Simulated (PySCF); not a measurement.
# MnH4O4: ligand-field states, spin distribution, part 2 of 2

PySCF 2.14.0. Atoms count from 0. Earlier steps stand in the parts before.

## 7. Ligand-field states: state-averaged CASSCF (basis def2-SVP)

Job settings and geometry (Å):

```
{"job": {"kind": "lf", "basis": "def2-SVP", "nevpt": true, "x2c": false}, "charge": 0, "metal": "Mn", "open_shell": "d3"}
Mn     0.000000     0.000000     0.000000
O      1.004589     1.004589     1.004590
H      0.750673     1.882044     1.316359
O     -1.004589    -1.004589     1.004590
H     -0.750673    -1.882044     1.316359
O     -1.004589     1.004589    -1.004590
H     -1.882044     0.750673    -1.316359
O      1.004589    -1.004589    -1.004590
H      1.882044    -0.750673    -1.316359
```

Level: state-averaged CASSCF of the metal d shell, SC-NEVPT2 on the averaged canonical orbitals, state-interaction spin-orbit coupling.

Standard output:

```text
basis functions 107, electrons 61, active (3e, 5o)
stage 1: DIIS on the effective Fock matrix, level shift 0.30
cycle   1  E = -1447.4339427768  dE = -1.447e+03  max|g| = 1.290e+00
cycle   2  E = -1448.6400099438  dE = -1.206e+00  max|g| = 1.452e+00
cycle   3  E = -1450.7384436893  dE = -2.098e+00  max|g| = 3.274e-01
cycle   4  E = -1447.9820852676  dE =  2.756e+00  max|g| = 1.697e+00
cycle   5  E = -1443.1453129540  dE =  4.837e+00  max|g| = 3.068e+00
cycle   6  E = -1440.8448682819  dE =  2.300e+00  max|g| = 3.551e+00
cycle   7  E = -1440.3358543524  dE =  5.090e-01  max|g| = 3.568e+00
cycle   8  E = -1440.4440133118  dE = -1.082e-01  max|g| = 3.477e+00
cycle   9  E = -1440.4914225464  dE = -4.741e-02  max|g| = 3.461e+00
cycle  10  E = -1440.4905265217  dE =  8.960e-04  max|g| = 3.473e+00
cycle  11  E = -1440.4630248370  dE =  2.750e-02  max|g| = 3.486e+00
cycle  12  E = -1440.7408510783  dE = -2.778e-01  max|g| = 3.317e+00
cycle  13  E = -1440.9055185834  dE = -1.647e-01  max|g| = 3.313e+00
cycle  14  E = -1446.0669132590  dE = -5.161e+00  max|g| = 2.266e+00
cycle  15  E = -1445.5671592157  dE =  4.998e-01  max|g| = 1.723e+00
stage 2: quasi-Newton rotations from the point of smallest gradient
cycle  18  E = -1450.8632939214  dE = -1.249e-01  max|g| = 1.213e-01
cycle  19  E = -1450.9019910478  dE = -3.870e-02  max|g| = 6.147e-02
cycle  20  E = -1450.9058013944  dE = -3.810e-03  max|g| = 1.494e-02
cycle  21  E = -1450.9062508053  dE = -4.494e-04  max|g| = 4.317e-03
cycle  22  E = -1450.9063016417  dE = -5.084e-05  max|g| = 1.240e-03
cycle  23  E = -1450.9063045563  dE = -2.915e-06  max|g| = 3.176e-04
cycle  24  E = -1450.9063048702  dE = -3.139e-07  max|g| = 8.001e-05
cycle  25  E = -1450.9063048883  dE = -1.809e-08  max|g| = 2.330e-05
cycle  26  E = -1450.9063048898  dE = -1.565e-09  max|g| = 1.026e-05
cycle  27  E = -1450.9063048900  dE = -1.555e-10  max|g| = 1.931e-06
converged average energy = -1450.9063048900

 mult deg   label        CASSCF/cm-1   NEVPT2/cm-1
   2   1   2A                  0.0           0.0
   4   2   4E              -6191.1         794.6
   4   1   4A              -4328.4        4069.3
   2   1   2B               2957.0        7336.0
   4   1   4B               2000.0       10095.0
   2   2   2E               8921.2       12481.6
   2   2   2E              10300.7       15223.9
   2   1   2A              11172.2       17722.9
   4   2   4E               7840.9       18418.2
   2   2   2E              15410.7       20250.0
   2   1   2B              14453.9       21529.5
   2   1   2A              17029.5       23115.0
   2   1   2A              16912.4       23957.5
   4   2   4E              18453.3       25271.1
   2   1   2A              21693.1       26926.8
   4   1   4A              20125.7       27257.0
   2   1   2B              21659.3       29134.6
   2   1   2B              23192.9       29497.4
   2   2   2E              23401.9       30929.1
   4   1   4B              19539.7       32451.8
   2   1   2B              29075.1       33816.6
   2   2   2E              28803.7       34849.0
   2   2   2E              26322.3       34927.6
   2   1   2A              27448.3       37175.7
   2   1   2B              35388.9       38944.1
   2   2   2E              36514.1       40351.4
   2   1   2A              31843.3       40537.5
   2   2   2E              32407.4       40590.8
   2   1   2B              37255.1       41695.4
   2   1   2B              34639.0       42256.0
   2   1   2A              35790.7       43942.6
   2   2   2E              40541.4       46117.3
   2   1   2A              40806.7       46534.7
   2   1   2B              55737.1       54112.6
   2   1   2A              59273.7       58142.4
   2   3   2T2             60747.2       60494.5

spin-orbit levels / cm-1
      0.00  x2  2A 0.93 4E 0.06
    709.19  x2  4E 1.00
    823.46  x2  4E 1.00
    945.27  x2  4E 0.99
   1084.04  x2  4E 0.95 2A 0.05
   4172.00  x2  4A 1.00
   4202.87  x2  4A 0.99
   7447.85  x2  2B 1.00
  10168.08  x2  4B 0.99
  10199.00  x2  4B 1.00
  12483.37  x2  2E 0.99
  12661.97  x2  2E 1.00
  15283.75  x2  2E 1.00
  15383.06  x2  2E 0.99
  17768.71  x2  2A 0.94 4E 0.06
  18424.34  x2  4E 0.99
  18512.10  x2  4E 0.99
  18566.63  x2  4E 0.99
  18623.51  x2  4E 0.95 2A 0.05
  20272.75  x2  2E 0.99
  20364.75  x2  2E 0.99
  21666.20  x2  2B 0.99
  23144.05  x2  2A 0.96 4E 0.04
  24078.14  x2  2A 0.99
  25308.31  x2  4E 0.99
  25394.71  x2  4E 0.97
  25413.58  x2  4E 0.99
  25461.47  x2  4E 1.00
  27033.17  x2  2A 1.00
  27359.58  x2  4A 0.99
```

Wall time 9.6 s (1 thread of Arm Neoverse N1, shared host); peak memory 0.3 GiB.

Warnings kept with the result: strongly covalent, metal-shell active space is small for this complex.

From this job:

```csv
quantity,value
spin-orbit constant ζ,300 cm⁻¹
```

Powder susceptibility:

| T (K) | χT (cm³ K/mol) | μ(eff) |
| --- | --- | --- |
| 2 | 0.381 | 1.75 |
| 20 | 0.385 | 1.76 |
| 100 | 0.404 | 1.80 |
| 300 | 0.523 | 2.04 |

## 8. Ligand-field states: state-averaged CASSCF (avg hs)

The job, as its differences from that of step 7:

```diff
@@ -1,2 +1,2 @@
-{"job": {"kind": "lf", "basis": "def2-SVP", "nevpt": true, "x2c": false}, "charge": 0, "metal": "Mn", "open_shell": "d3"}
+{"job": {"kind": "lf", "basis": {"metal": "x2c-TZVPall", "ligand": "x2c-SVPall"}, "nevpt": true, "avg": "hs"}, "charge": 0, "metal": "Mn", "open_shell": "d3"}
 Mn     0.000000     0.000000     0.000000
```

Method: state-averaged CASSCF of the metal d shell, SC-NEVPT2 on the averaged canonical orbitals, state-interaction spin-orbit coupling.

Standard output:

```text
basis functions 124, electrons 61, active (3e, 5o)
stage 1: DIIS on the effective Fock matrix, level shift 0.30
cycle   1  E = -1454.7649555838  dE = -1.455e+03  max|g| = 2.137e+00
cycle   2  E = -1457.2514700942  dE = -2.487e+00  max|g| = 1.167e+00
cycle   3  E = -1458.8231385969  dE = -1.572e+00  max|g| = 2.751e-01
cycle   4  E = -1458.8859565354  dE = -6.282e-02  max|g| = 1.511e-01
cycle   5  E = -1458.8994168473  dE = -1.346e-02  max|g| = 6.796e-02
cycle   6  E = -1458.9015599907  dE = -2.143e-03  max|g| = 6.196e-02
cycle   7  E = -1458.9042280907  dE = -2.668e-03  max|g| = 2.756e-02
cycle   8  E = -1458.9017763102  dE =  2.452e-03  max|g| = 7.060e-02
cycle   9  E = -1458.8726404386  dE =  2.914e-02  max|g| = 2.326e-01
cycle  10  E = -1458.6619174347  dE =  2.107e-01  max|g| = 6.526e-01
cycle  11  E = -1458.1212210747  dE =  5.407e-01  max|g| = 9.819e-01
cycle  12  E = -1456.7850407846  dE =  1.336e+00  max|g| = 1.907e+00
cycle  13  E = -1454.5376482151  dE =  2.247e+00  max|g| = 2.522e+00
cycle  14  E = -1452.6917626841  dE =  1.846e+00  max|g| = 2.526e+00
cycle  15  E = -1451.7561832130  dE =  9.356e-01  max|g| = 2.946e+00
stage 2: quasi-Newton rotations from the point of smallest gradient
cycle  17  E = -1458.9043046367  dE = -7.655e-05  max|g| = 2.524e-02
cycle  18  E = -1458.9047672337  dE = -4.626e-04  max|g| = 2.952e-03
cycle  19  E = -1458.9047821462  dE = -1.491e-05  max|g| = 1.826e-03
cycle  20  E = -1458.9047863595  dE = -4.213e-06  max|g| = 4.373e-04
cycle  21  E = -1458.9047866714  dE = -3.118e-07  max|g| = 1.093e-04
cycle  22  E = -1458.9047867417  dE = -7.036e-08  max|g| = 4.590e-05
cycle  23  E = -1458.9047867527  dE = -1.094e-08  max|g| = 1.379e-05
cycle  24  E = -1458.9047867535  dE = -8.051e-10  max|g| = 6.402e-06
converged average energy = -1458.9047867535

 mult deg   label        CASSCF/cm-1   NEVPT2/cm-1
   2   1   2A                  0.0           0.0
   4   2   4E              -6714.0         334.8
   4   1   4A              -4891.7        3353.3
   2   1   2B               3227.2        6778.1
   4   1   4B               1497.5        9842.2
   2   2   2E               9152.6       12520.2
   2   2   2E              10575.0       15167.8
   2   1   2A              11420.9       17565.1
   4   2   4E               7072.6       17721.3
   2   2   2E              15942.4       20091.7
   2   1   2B              14698.0       21226.0
   2   1   2A              17576.8       22766.4
   2   1   2A              17239.1       24013.5
   4   2   4E              18361.1       24575.4
   4   1   4A              20038.0       26516.9
   2   1   2A              22017.1       27426.1
   2   1   2B              22062.5       28654.3
   2   1   2B              23661.5       29536.6
   2   2   2E              23775.7       30934.2
   4   1   4B              18535.3       31540.2
   2   1   2B              29695.9       34127.7
   2   2   2E              26534.7       34715.4
   2   2   2E              29368.5       35065.0
   2   1   2A              27592.7       36623.2
   2   1   2B              36397.4       38603.9
   2   2   2E              37544.5       40062.2
   2   1   2A              32238.0       40467.1
   2   2   2E              32770.0       40629.7
   2   1   2B              38374.2       41768.9
   2   1   2B              34925.1       42682.7
   2   1   2A              35930.8       44061.0
   2   2   2E              41140.5       46085.6
   2   1   2A              41412.9       46434.6
   2   1   2B              57896.1       54967.9
   2   1   2A              61002.9       58641.4
   2   1   2B              62257.4       60881.2
   2   2   2E              62425.2       61053.4

spin-orbit levels / cm-1
      0.00  x2  2A 0.81 4E 0.17
    304.85  x2  4E 1.00
    428.24  x2  4E 1.00
    568.44  x2  4E 0.97
    752.70  x2  4E 0.85 2A 0.15
   3528.00  x2  4A 1.00
   3568.95  x2  4A 0.98
   6963.38  x2  2B 0.99
   9983.63  x2  4B 0.99
  10017.90  x2  4B 0.99
  12585.55  x2  2E 0.99
  12770.14  x2  2E 0.99
  15292.49  x2  2E 0.99
  15403.00  x2  2E 0.99
  17604.22  x2  2A 0.73 4E 0.26
  17790.63  x2  4E 0.99
  17889.47  x2  4E 0.99
  17951.34  x2  4E 0.99
  18080.24  x2  4E 0.74 2A 0.25
  20174.10  x2  2E 0.98
  20273.21  x2  2E 0.99
  21435.64  x2  2B 0.99
  22835.25  x2  2A 0.94 4E 0.06
  24206.11  x2  2A 0.99
  24680.52  x2  4E 0.98
  24791.81  x2  4E 0.95 2A 0.05
  24798.63  x2  4E 0.99
  24849.64  x2  4E 1.00
  26695.35  x2  4A 0.99
  26704.48  x2  4A 0.99
```

Run time: 9 s. Hardware: 1 thread of Arm Neoverse N1, shared host; peak memory 0.32 GiB.

Warnings kept with the result: strongly covalent, metal-shell active space is small for this complex.

From this job:

| quantity | value |
| --- | --- |
| spin-orbit constant ζ | 320 cm⁻¹ |

Powder susceptibility:

```
T (K)  χT (cm³ K/mol)  μ(eff)
    2           0.426    1.84
   20           0.438    1.87
  100           0.500    2.00
  300           0.889    2.67
```

## 9. The runs side by side

From the NEVPT2 states (cm⁻¹; the spread is that of the fitted one-electron ligand-field levels):

| step | setting | ground state | next state | orbital spread | Racah B | ζ | μ(eff), 300 K |
| --- | --- | --- | --- | --- | --- | --- | --- |
| 2 | as given | 2A | 4E at 822 | 16869 | 806 | 310 | 2.02 |
| 6 | soc bare | 2A | 4E at 822 | 16869 | 806 | 585 | 2.01 |
| 7 | basis def2-SVP | 2A | 4E at 795 | 16948 | 793 | 300 | 2.04 |
| 8 | avg hs | 2A | 4E at 335 | 16692 | 811 | 320 | 2.67 |

## 10. Summary of results

What follows sums up all 2 parts.

| quantity | value |
| --- | --- |
| spin-orbit constant ζ (step 2, state-averaged CASSCF) | 310 cm⁻¹ |
| ground multiplicity, μ(eff) at 300 K (step 2, 4 donors at 1.74 Å) | 2, 2.02 μB |
| ground multiplicity, μ(eff) at 300 K (step 6, 4 donors at 1.74 Å) | 2, 2.01 μB |
| ground multiplicity, μ(eff) at 300 K (step 7, 4 donors at 1.74 Å) | 2, 2.04 μB |
| ground multiplicity, μ(eff) at 300 K (step 8, 4 donors at 1.74 Å) | 2, 2.67 μB |

**Reading.** In steps 2, 6 the ground spin is not settled: NEVPT2 puts multiplicity 2 lowest, 822 cm⁻¹ below multiplicity 4, and CASSCF favours 4. In step 2, χT goes from 0.38 at 2 K to 0.51 cm³ K/mol at 300 K, as higher levels fill or mix in. The bare spin-orbit operator lacks the screening by other electrons, so its ζ comes out too large. In step 7 the ground spin is not settled: NEVPT2 puts multiplicity 2 lowest, 795 cm⁻¹ below multiplicity 4, and CASSCF favours 4. In step 8 the ground spin is not settled: NEVPT2 puts multiplicity 2 lowest, 335 cm⁻¹ below multiplicity 4, and CASSCF favours 4. The bonding is strongly covalent, and an active space of the metal's shell alone is small for it, so these values are rough.
